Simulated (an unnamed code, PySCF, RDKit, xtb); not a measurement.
**Isomers of C5H7BrF2, a sample narrowed down**

Which of a sample of isomers of C5H7BrF2 is the most stable in the gas at 298.15 K, and what are its properties? The sample is small against all isomers, and the most stable one of this formula need not be in it.

The funnel: GFN2-xTB relaxations, single points with a density functional, relaxations at PBE0-D3(BJ)/def2-SVP, harmonic vibrations (at GFN2-xTB), and a last energy at a higher level. All values are calculated.

## Step 1: Candidates

Isomers were taken from a list of plausible structures; this is a sample, not all of them. That gives 14 candidates.

```csv
label,SMILES,spin
c059,FC1(F)CC(CBr)C1,singlet
c248,CC/C(CF)=C(\F)Br,singlet
c273,F/C=C\CC[C@H](F)Br,singlet
c332,C=C[C@](F)(CF)CBr,singlet
c421,C[C@@]1(CF)C[C@]1(F)Br,singlet
c458,C/C(=C\C(F)F)CBr,singlet
c737,C=C(CBr)CC(F)F,singlet
c745,CC/C(=C/F)[C@H](F)Br,singlet
c761,FC[C@@H]1C[C@H]1[C@@H](F)Br,singlet
c871,C/C(=C(/F)Br)[C@H](C)F,singlet
c893,C/C(=C/Br)CC(F)F,singlet
c894,C=C(Br)C(CF)CF,singlet
c898,FC1(F)CCC[C@@H]1Br,singlet
c955,C/C(=C\CF)[C@H](F)Br,singlet
```

Candidates are built by distance geometry, with a force field where one applies, in up to four conformers (letters a to d).

## Step 2: Search with GFN2-xTB

All 49 starts are relaxed the same way. One of them, c421a (taken from a list of plausible isomers, embedded by distance geometry and MMFF94), in full:

File start.xyz:

```xyz
15
c421a
C     -1.067698    -0.763465    -1.604181
C      0.237833    -0.217724    -1.568438
C      0.861894     0.094268    -0.225043
C      1.241912    -0.670592    -2.707715
C      0.617427     0.712702    -2.829165
Br     1.788774     2.173217    -2.570572
F      0.740925    -1.050959     0.503617
F     -0.322538     0.823965    -3.756412
H     -1.830440    -0.078548    -1.140557
H     -1.110053    -1.734082    -1.036476
H     -1.449131    -0.993628    -2.636924
H      1.854224     0.382869    -0.260565
H      0.226949     0.864202     0.307425
H      2.285740    -0.735700    -2.433505
H      0.873891    -1.417609    -3.367404
```

Run with:

```sh
$ xtb start.xyz --gfn 2 --opt
```

The program printed (excerpt; [...] marks lines left out):

```text
* xtb version 6.7.1
[...]
          :  # basis functions                  45          :
[...]
          :  # electrons                        48          :
[...]
          :  Hamiltonian                  GFN2-xTB          :
[...]
          :  net charge                          0          :
          :  unpaired electrons                  0          :
[...]
   *** convergence criteria satisfied after 13 iterations ***
[...]
   *** GEOMETRY OPTIMIZATION CONVERGED AFTER 11 ITERATIONS ***
[...]
   *** convergence criteria satisfied after 3 iterations ***
[...]
         ::                     SUMMARY                     ::
         :::::::::::::::::::::::::::::::::::::::::::::::::::::
         :: total energy             -27.801311128173 Eh    ::
         :: gradient norm              0.000375889084 Eh/a0 ::
         :: HOMO-LUMO gap              4.888504131284 eV    ::
         ::.................................................::
         :: SCC energy               -28.023124347208 Eh    ::
         :: -> isotropic ES            0.031046858650 Eh    ::
         :: -> anisotropic ES          0.001316100737 Eh    ::
         :: -> anisotropic XC         -0.004379362598 Eh    ::
         :: -> dispersion             -0.010905765904 Eh    ::
         :: repulsion energy           0.221813219036 Eh    ::
         :: add. restraining           0.000000000000 Eh    ::
         :: total charge              -0.000000000000 e     ::
         :::::::::::::::::::::::::::::::::::::::::::::::::::::
[...]
        24        2.0000           -0.4234979             -11.5240 (HOMO)
        25                         -0.2438486              -6.6355 (LUMO)
[...]
     #   Z          covCN         q      C6AA      α(0)
     1   6          3.754    -0.107    22.610     6.780
     2   6          3.925     0.009    20.364     6.413
     3   6          3.611     0.104    19.343     6.350
     4   6          3.829    -0.082    22.044     6.680
     5   6          3.655     0.233    17.240     5.961
     6  35          1.020    -0.153   189.246    22.181
     7   9          0.784    -0.245    11.712     4.042
     8   9          0.846    -0.215    11.388     3.987
     9   1          0.925     0.056     2.251     2.346
    10   1          0.925     0.068     2.104     2.268
    11   1          0.925     0.059     2.214     2.327
    12   1          0.924     0.067     2.120     2.277
    13   1          0.924     0.064     2.150     2.293
    14   1          0.926     0.070     2.085     2.258
[...]
     #   Z sym  total        # sym  WBO       # sym  WBO       # sym  WBO
 ---------------------------------------------------------------------------
     1   6      3.989 --     2      1.003    11      0.983     9      0.980
                            10      0.977
     2   6      3.943 --     1      1.003     3      0.991     5      0.936
                             4      0.934
     3   6      3.905 --     2      0.991    13      0.966    12      0.965
                             7      0.941
     4   6      3.937 --    14      0.973    15      0.970     5      0.963
                             2      0.934
     5   6      3.837 --     4      0.963     8      0.958     6      0.936
                             2      0.936
     6  35      1.069 --     5      0.936
     7   9      1.005 --     3      0.941
     8   9      1.077 --     5      0.958
[...]
molecular dipole:
                 x           y           z       tot (Debye)
 q only:       -0.160      -0.428       0.144
   full:       -0.454      -0.689      -0.033       2.100
molecular quadrupole (traceless):
[...]
          | TOTAL ENERGY              -27.801311128173 Eh   |
          | GRADIENT NORM               0.000375889084 Eh/α |
          | HOMO-LUMO GAP               4.888504131284 eV   |
           -------------------------------------------------
[...]
```

## Step 3: The minima found

49 of the 49 relaxations converged; 2 ended on a minimum already found. 47 distinct structures remain, the lowest 22 here:

```csv
label,start,SMILES after,spin,energy (kcal/mol)
c898a,drawn,FC1(F)CCC[C@@H]1Br,singlet,0.0
c898b,drawn,FC1(F)CCC[C@@H]1Br,singlet,1.3
c059a,drawn,FC1(F)CC(CBr)C1,singlet,13.2
c059c,drawn,FC1(F)CC(CBr)C1,singlet,13.7
c893a,drawn,C/C(=C/Br)CC(F)F,singlet,22.2
c893b,drawn,C/C(=C/Br)CC(F)F,singlet,23.5
c893c,drawn,C/C(=C/Br)CC(F)F,singlet,24.1
c871a,drawn,C/C(=C(/F)Br)[C@H](C)F,singlet,25.8
c458a,drawn,C/C(=C\C(F)F)CBr,singlet,25.9
c458d,drawn,C/C(=C\C(F)F)CBr,singlet,26.5
c458c,drawn,C/C(=C\C(F)F)CBr,singlet,26.6
c737a,drawn,C=C(CBr)CC(F)F,singlet,26.7
c737b,drawn,C=C(CBr)CC(F)F,singlet,26.9
c871c,drawn,C/C(=C(/F)Br)[C@H](C)F,singlet,27.4
c737d,drawn,C=C(CBr)CC(F)F,singlet,27.4
c737c,drawn,C=C(CBr)CC(F)F,singlet,27.9
c871b,drawn,C/C(=C(/F)Br)[C@H](C)F,singlet,28.3
c421a,drawn,C[C@@]1(CF)C[C@]1(F)Br,singlet,28.4
c761b,drawn,FC[C@@H]1C[C@H]1[C@@H](F)Br,singlet,28.5
c761a,drawn,FC[C@@H]1C[C@H]1[C@@H](F)Br,singlet,28.5
c761c,drawn,FC[C@@H]1C[C@H]1[C@@H](F)Br,singlet,28.7
c421b,drawn,C[C@@]1(CF)C[C@]1(F)Br,singlet,29.2
```

## Step 4: Second filter: single points

A choice of the minima (the low ones first, few conformers of a pattern, up to a cap) and the lowest that fell apart get a single point at r2SCAN-D4/def2-SVP on the tight-binding geometry, and one at HF/STO-3G for comparison. The lowest singlets are also tried as triplets at the same geometry (label ending in t). Within 30 kcal/mol but not screened, among others: c893c, c458c, c737d, c737c, c871b, c761c, c248a, c761d, c421c, c248b. The first, c898a:

File input.yaml:

```yaml
crystal:
  periodic: [false, false, false]
  atoms:
    - {symbol: C, position_ang: [1.363458, 0.149857, -1.046723]}
    - {symbol: C, position_ang: [1.156774, -1.177489, -1.780906]}
    - {symbol: C, position_ang: [-0.259388, -1.105186, -2.375113]}
    - {symbol: C, position_ang: [-0.934475, 0.061019, -1.647167]}
    - {symbol: C, position_ang: [0.197837, 1.055969, -1.449724]}
    - {symbol: Br, position_ang: [0.627087, 1.960400, -3.124055]}
    - {symbol: F, position_ang: [1.310792, -0.034006, 0.310141]}
    - {symbol: F, position_ang: [2.579867, 0.698680, -1.266692]}
    - {symbol: H, position_ang: [1.923342, -1.288716, -2.546570]}
    - {symbol: H, position_ang: [1.262405, -1.992226, -1.065187]}
    - {symbol: H, position_ang: [-0.208003, -0.888212, -3.442252]}
    - {symbol: H, position_ang: [-0.804544, -2.036633, -2.241058]}
    - {symbol: H, position_ang: [-1.767696, 0.482035, -2.207809]}
    - {symbol: H, position_ang: [-1.293239, -0.254293, -0.664054]}
    - {symbol: H, position_ang: [0.008376, 1.833624, -0.710322]}
basis:
  gaussian: {orbitals: def2-SVP}
hamiltonian: {xc: r2scan, dispersion: d4}
scf: {lower_state_search: off}
total_charge: 0
```

Run with:

```sh
$ dft run input.yaml --threads 4 --pin off --max-ram 7830MiB --events-out events.jsonl --progress --plain --runs-dir runs
```

The program printed (excerpt; [...] marks lines left out):

```text
Warning: RAYON_NUM_THREADS=4 ignored (pool sized by the plan → 4); use --threads N
Functional definition: r2SCAN
  name "r2SCAN"
[...]
1837 factors; their error is unknown
[...]
mean field -80757.47244926 eV, -2967.7823731295 hartree, gradient 7.0e-6 eV, S^2 0.000000; 0 other end points of the search recorded, 0 dependent functions left out
reference -80757.47245846 eV, -2967.7823734675 hartree; 45, 45 occupied and 120, 120 virtual orbitals, 1837 factors
Total energy: -80757.57882120 eV, -2967.7862822262 hartree
Checks for a lower state left out: stability, starts, cluster_reference, orbital_swaps, neighbouring_geometries, increment
```

It took 2.2 s on 4 threads of Arm Neoverse V2, shared host; peak memory 0.25 GiB.

Relative energies in kcal/mol, each column from its lowest structure that stays in one piece:

```csv
label,SMILES,spin,GFN2-xTB,HF/STO-3G,r2SCAN-D4/def2-SVP
c898a,FC1(F)CCC[C@@H]1Br,singlet,0.0,1.0,0.0
c898b,FC1(F)CCC[C@@H]1Br,singlet,1.3,0.0,1.7
c893a,C/C(=C/Br)CC(F)F,singlet,22.2,44.0,17.9
c059c,FC1(F)CC(CBr)C1,singlet,13.7,21.3,17.9
c059a,FC1(F)CC(CBr)C1,singlet,13.2,21.0,18.1
c893b,C/C(=C/Br)CC(F)F,singlet,23.5,43.9,19.1
c737a,C=C(CBr)CC(F)F,singlet,26.7,49.7,20.5
c737b,C=C(CBr)CC(F)F,singlet,26.9,49.8,20.7
c458a,C/C(=C\C(F)F)CBr,singlet,25.9,48.9,21.9
c458d,C/C(=C\C(F)F)CBr,singlet,26.5,49.3,22.2
c871a,C/C(=C(/F)Br)[C@H](C)F,singlet,25.8,42.9,26.2
c871c,C/C(=C(/F)Br)[C@H](C)F,singlet,27.4,44.0,28.7
c761a,FC[C@@H]1C[C@H]1[C@@H](F)Br,singlet,28.5,50.5,31.1
c761b,FC[C@@H]1C[C@H]1[C@@H](F)Br,singlet,28.5,51.2,33.7
c421b,C[C@@]1(CF)C[C@]1(F)Br,singlet,29.2,47.9,34.9
c421a,C[C@@]1(CF)C[C@]1(F)Br,singlet,28.4,48.1,34.9
c893at,C/C(=C/Br)CC(F)F,triplet,–,–,109.0
c898at,FC1(F)CCC[C@@H]1Br,triplet,–,–,128.0
```

## Step 5: Third filter: density-functional geometries

3 candidates are relaxed at PBE0-D3(BJ)/def2-SVP (chosen among the lowest in one piece, one conformer a pattern). The first, c898a:

input.yaml, as its differences from that of step 4:

```diff
@@ -20,4 +20,4 @@
   gaussian: {orbitals: def2-SVP}
-hamiltonian: {xc: r2scan, dispersion: d4}
-scf: {lower_state_search: off}
-total_charge: 0
+scf: {lower_state_search: "off"}
+relax: {f_tol: 0.006}
+hamiltonian: {xc: pbe0, dispersion: d3bj}
```

Run with:

```sh
$ dft run input.yaml --threads 4 --pin off --max-ram 7830MiB --events-out events.jsonl --progress --plain --runs-dir runs
```

The program printed (excerpt; [...] marks lines left out):

```text
Warning: RAYON_NUM_THREADS=4 ignored (pool sized by the plan → 4); use --threads N
[...]
Functional definition: PBE0
  name "PBE0"
[...]
1833 factors; integrals over basis functions are off by at most 3.0e-4 eV
[...]
mean field -80743.76587287 eV, -2967.2786657378 hartree, gradient 7.5e-6 eV, S^2 0.000000; 0 other end points of the search recorded, 0 dependent functions left out
[...]
reference -80743.76589920 eV, -2967.2786667055 hartree; 45, 45 occupied and 120, 120 virtual orbitals, 1833 factors
relax step   1: F+E_penalty+E_count = -80744.13374433 eV  Δ(F+E_penalty+E_count) = +0.000e0 eV  max|allowed force component| = 6.520e-1 eV/Å  Δτ_max = 0.0000 Å  (16 SCF iters, accepted)
[...]
relax step   3: F+E_penalty+E_count = -80744.16979158 eV  Δ(F+E_penalty+E_count) = -6.473e-3 eV  max|allowed force component| = 4.454e-2 eV/Å  Δτ_max = 0.0475 Å  (19 SCF iters, accepted)
[...]
Atom 6 at     1.104018    -0.139887     0.297115 Å, force    -0.002111     0.000494    -0.003247 eV/Å
Atom 7 at     2.574308     0.666378    -1.081268 Å, force     0.001202     0.000887    -0.000316 eV/Å
Atom 8 at     1.900183    -1.106193    -2.681574 Å, force     0.001524     0.000888    -0.001483 eV/Å
Atom 9 at     1.451179    -2.003394    -1.214631 Å, force     0.000026    -0.000714     0.000495 eV/Å
Atom 10 at    -0.316784    -1.043340    -3.413558 Å, force    -0.000142    -0.000210    -0.002123 eV/Å
Atom 11 at    -0.806784    -2.064901    -2.056529 Å, force    -0.001480    -0.001309    -0.000108 eV/Å
Atom 12 at    -1.758673     0.514263    -2.235556 Å, force     0.000913    -0.000525     0.000827 eV/Å
Atom 13 at    -1.299317    -0.164534    -0.657965 Å, force    -0.001073    -0.001499     0.000398 eV/Å
Atom 14 at     0.048985     1.868244    -0.746138 Å, force     0.000432    -0.000027     0.000711 eV/Å
Dipole moment:    -0.371174    -0.291410    -0.056277 e Å
Checks for a lower state left out: stability, starts, cluster_reference, orbital_swaps, neighbouring_geometries, increment
```

Wall time 28 s (4 threads of Arm Neoverse V2, shared host); peak memory 0.55 GiB.

Energy change by step (eV): 0.0000, -0.0296, -0.0360, -0.0384, -0.0422, 0.1442, -0.0453, -0.0459, -0.0460, -0.0460.

After the run. Bond lengths: C1–C2 1.522 Å, C2–C3 1.541 Å, C3–C4 1.538 Å, C1–C5 1.530 Å, C4–C5 1.517 Å, C5–Br6 1.947 Å, C1–F7 1.367 Å, C1–F8 1.342 Å, C2–H9 1.098 Å, C2–H10 1.099 Å, C3–H11 1.099 Å, C3–H12 1.099 Å, C4–H13 1.098 Å, C4–H14 1.102 Å, C5–H15 1.097 Å. Some angles: C1–C2–C3 105.2°, C2–C1–C5 106.0°, C2–C1–F7 109.8°, C2–C1–F8 113.8°, C5–C1–F7 106.0°, C5–C1–F8 114.4°, F7–C1–F8 106.5°, C2–C3–C4 105.7°, C3–C4–C5 104.4°, C1–C5–C4 101.4°.

## Step 6: The relaxed candidates

```csv
label,spin,r2SCAN-D4/def2-SVP (kcal/mol),"PBE0-D3(BJ)/def2-SVP, relaxed (kcal/mol)",time
c898a,singlet,0.0,0.0,28 s
c059c,singlet,17.9,16.5,27 s
c893a,singlet,17.9,19.9,24 s
```

c898a: Bond lengths: C1–C2 1.522 Å, C2–C3 1.541 Å, C3–C4 1.538 Å, C1–C5 1.530 Å, C4–C5 1.517 Å, C5–Br6 1.947 Å, C1–F7 1.367 Å, C1–F8 1.342 Å, C2–H9 1.098 Å, C2–H10 1.099 Å, C3–H11 1.099 Å, C3–H12 1.099 Å, C4–H13 1.098 Å, C4–H14 1.102 Å, C5–H15 1.097 Å. Some angles: C1–C2–C3 105.2°, C2–C1–C5 106.0°, C2–C1–F7 109.8°, C2–C1–F8 113.8°, C5–C1–F7 106.0°, C5–C1–F8 114.4°, F7–C1–F8 106.5°, C2–C3–C4 105.7°, C3–C4–C5 104.4°, C1–C5–C4 101.4°.

c059c: Bond lengths: C1–C2 1.524 Å, C2–C3 1.545 Å, C3–C4 1.509 Å, C1–C5 1.524 Å, C3–C5 1.545 Å, C4–Br6 1.949 Å, C1–F7 1.356 Å, C1–F8 1.345 Å, C2–H9 1.100 Å, C2–H10 1.098 Å, C3–H11 1.103 Å, C4–H12 1.098 Å, C4–H13 1.098 Å, C5–H14 1.098 Å, C5–H15 1.100 Å. Some angles: C1–C2–C3 87.3°, C2–C1–C5 90.8°, C2–C1–F7 111.9°, C2–C1–F8 117.3°, C5–C1–F7 111.9°, C5–C1–F8 117.3°, F7–C1–F8 107.1°, C2–C3–C4 120.2°, C2–C3–C5 89.2°, C4–C3–C5 120.2°.

c893a: Bond lengths: C1–C2 1.499 Å, C2–C3 1.338 Å, C2–C4 1.502 Å, C4–C5 1.512 Å, C3–Br6 1.883 Å, C5–F7 1.357 Å, C5–F8 1.351 Å, C1–H9 1.103 Å, C1–H10 1.098 Å, C1–H11 1.101 Å, C3–H12 1.091 Å, C4–H13 1.101 Å, C4–H14 1.100 Å, C5–H15 1.104 Å. Some angles: C1–C2–C3 120.0°, C1–C2–C4 116.9°, C3–C2–C4 123.0°, C2–C3–Br6 124.5°, C2–C4–C5 112.6°, C4–C5–F7 110.4°, C4–C5–F8 109.7°, F7–C5–F8 107.4°, C2–C1–H9 110.4°, C2–C1–H10 112.2°.

## Step 7: Are they minima? Harmonic frequencies

The lowest few in one piece go on as finalists. In this search the thermal terms come from GFN2-xTB at its own nearest minimum. The first, c898a:

File start.xyz:

```xyz
15
c898a
C      1.346018     0.129173    -1.020746
C      1.190979    -1.141546    -1.844199
C     -0.275378    -1.140036    -2.319349
C     -0.923580     0.090395    -1.662461
C      0.223341     1.065777    -1.472782
Br     0.704098     1.934424    -3.147850
F      1.104018    -0.139887     0.297115
F      2.574308     0.666378    -1.081268
H      1.900183    -1.106193    -2.681574
H      1.451179    -2.003394    -1.214631
H     -0.316784    -1.043340    -3.413558
H     -0.806784    -2.064901    -2.056529
H     -1.758673     0.514263    -2.235556
H     -1.299317    -0.164534    -0.657965
H      0.048985     1.868244    -0.746138
```

Run with:

```sh
$ xtb start.xyz --gfn 2 --ohess tight
```

The program printed (excerpt; [...] marks lines left out):

```text
* xtb version 6.7.1
[...]
          :  # basis functions                  45          :
[...]
          :  # electrons                        48          :
[...]
          :  Hamiltonian                  GFN2-xTB          :
[...]
          :  net charge                          0          :
          :  unpaired electrons                  0          :
[...]
   *** convergence criteria satisfied after 13 iterations ***
[...]
   *** GEOMETRY OPTIMIZATION CONVERGED AFTER 13 ITERATIONS ***
[...]
   *** convergence criteria satisfied after 3 iterations ***
[...]
         ::                     SUMMARY                     ::
         :::::::::::::::::::::::::::::::::::::::::::::::::::::
         :: total energy             -27.846559176931 Eh    ::
         :: gradient norm              0.000145864034 Eh/a0 ::
         :: HOMO-LUMO gap              4.976489894448 eV    ::
         ::.................................................::
         :: SCC energy               -28.054136732793 Eh    ::
         :: -> isotropic ES            0.034640506774 Eh    ::
         :: -> anisotropic ES         -0.000256063696 Eh    ::
         :: -> anisotropic XC         -0.007606683153 Eh    ::
         :: -> dispersion             -0.011545519690 Eh    ::
         :: repulsion energy           0.207577555862 Eh    ::
         :: add. restraining           0.000000000000 Eh    ::
         :: total charge              -0.000000000000 e     ::
         :::::::::::::::::::::::::::::::::::::::::::::::::::::
[...]
        24        2.0000           -0.4210402             -11.4571 (HOMO)
        25                         -0.2381576              -6.4806 (LUMO)
[...]
molecular dipole:
                 x           y           z       tot (Debye)
 q only:       -1.036      -0.832      -0.292
   full:       -1.097      -1.081       0.389       4.038
molecular quadrupole (traceless):
[...]
          | TOTAL ENERGY              -27.846559176961 Eh   |
          | TOTAL ENTHALPY            -27.725578737906 Eh   |
          | TOTAL FREE ENERGY         -27.767938483727 Eh   |
          | GRADIENT NORM               0.000146020178 Eh/α |
[...]
```

## Step 8: Thermal terms of the finalists

As xtb prints them, at 298.15 K, with its own treatment of low modes:

```csv
label,SMILES,spin,lowest mode (cm⁻¹),zero-point (kcal/mol),G − E (kcal/mol)
c898a,FC1(F)CCC[C@@H]1Br,singlet,52,70.5,49.3
c059c,FC1(F)CC(CBr)C1,singlet,41,69.6,48.2
c893a,C/C(=C/Br)CC(F)F,singlet,44,68.4,46.0
```

## Step 9: Energies at the top level

Each finalist gets a single point at CCSD(T)/def2-SVP + MP2/def2-TZVPP - MP2/def2-SVP.

c898a, CCSD(T)/def2-SVP:

File input.yaml:

```yaml
crystal:
  periodic: [false, false, false]
  atoms:
    - symbol: C
      position_ang: [1.346018, 0.129173, -1.020746]
    - symbol: C
      position_ang: [1.190979, -1.141546, -1.844199]
    - symbol: C
      position_ang: [-0.275378, -1.140036, -2.319349]
    - symbol: C
      position_ang: [-0.923580, 0.090395, -1.662461]
    - symbol: C
      position_ang: [0.223341, 1.065777, -1.472782]
    - symbol: Br
      position_ang: [0.704098, 1.934424, -3.147850]
    - symbol: F
      position_ang: [1.104018, -0.139887, 0.297115]
    - symbol: F
      position_ang: [2.574308, 0.666378, -1.081268]
    - symbol: H
      position_ang: [1.900183, -1.106193, -2.681574]
    - symbol: H
      position_ang: [1.451179, -2.003394, -1.214631]
    - symbol: H
      position_ang: [-0.316784, -1.043340, -3.413558]
    - symbol: H
      position_ang: [-0.806784, -2.064901, -2.056529]
    - symbol: H
      position_ang: [-1.758673, 0.514263, -2.235556]
    - symbol: H
      position_ang: [-1.299317, -0.164534, -0.657965]
    - symbol: H
      position_ang: [0.048985, 1.868244, -0.746138]
basis:
  gaussian:
    orbitals: def2-SVP
total_charge: 0
correlation:
  method: ccsd_t
  frozen_orbitals: {F: 1, Br: 9, H: 0, C: 1}
```

Run with:

```sh
$ dft run input.yaml --threads 4 --pin off --max-ram 7830MiB --events-out events.jsonl --progress --plain --runs-dir runs
```

The program printed (excerpt; [...] marks lines left out):

```text
Warning: RAYON_NUM_THREADS=4 ignored (pool sized by the plan → 4); use --threads N
Functional definition: HF
  name "HF"
[...]
1652 factors; integrals over basis functions are off by at most 1.4e-3 eV
[...]
mean field -80657.26989088 eV, -2964.0999970287 hartree, gradient 2.3e-6 eV, S^2 0.000000; 0 other end points of the search recorded, 0 dependent functions left out
16 core orbitals not correlated: weight in the atoms' cores, before any rotation towards them, 1.000 or more for the frozen orbitals, at most 0.000 for the correlated occupied ones
reference -80657.26989088 eV, -2964.0999970287 hartree; 29, 29 occupied and 120, 120 virtual orbitals, 1652 factors
second order -35.01904366 eV of doubles, -0.00000000 eV of singles
cycle   1  -35.49678734 eV  change   -4.8e-1 eV  update   1.2e-1
[...]
cycle   9  -36.43607817 eV  change   -5.5e-6 eV  update   1.9e-5
perturbative correction -1.00678404 eV, -0.0369986311 hartree
Total energy: -80694.71275309 eV, -2965.4759968354 hartree
```

It took 70 s on 4 threads of Arm Neoverse V2, shared host; peak memory 2 GiB.

(Continued in part 2 of 2.)
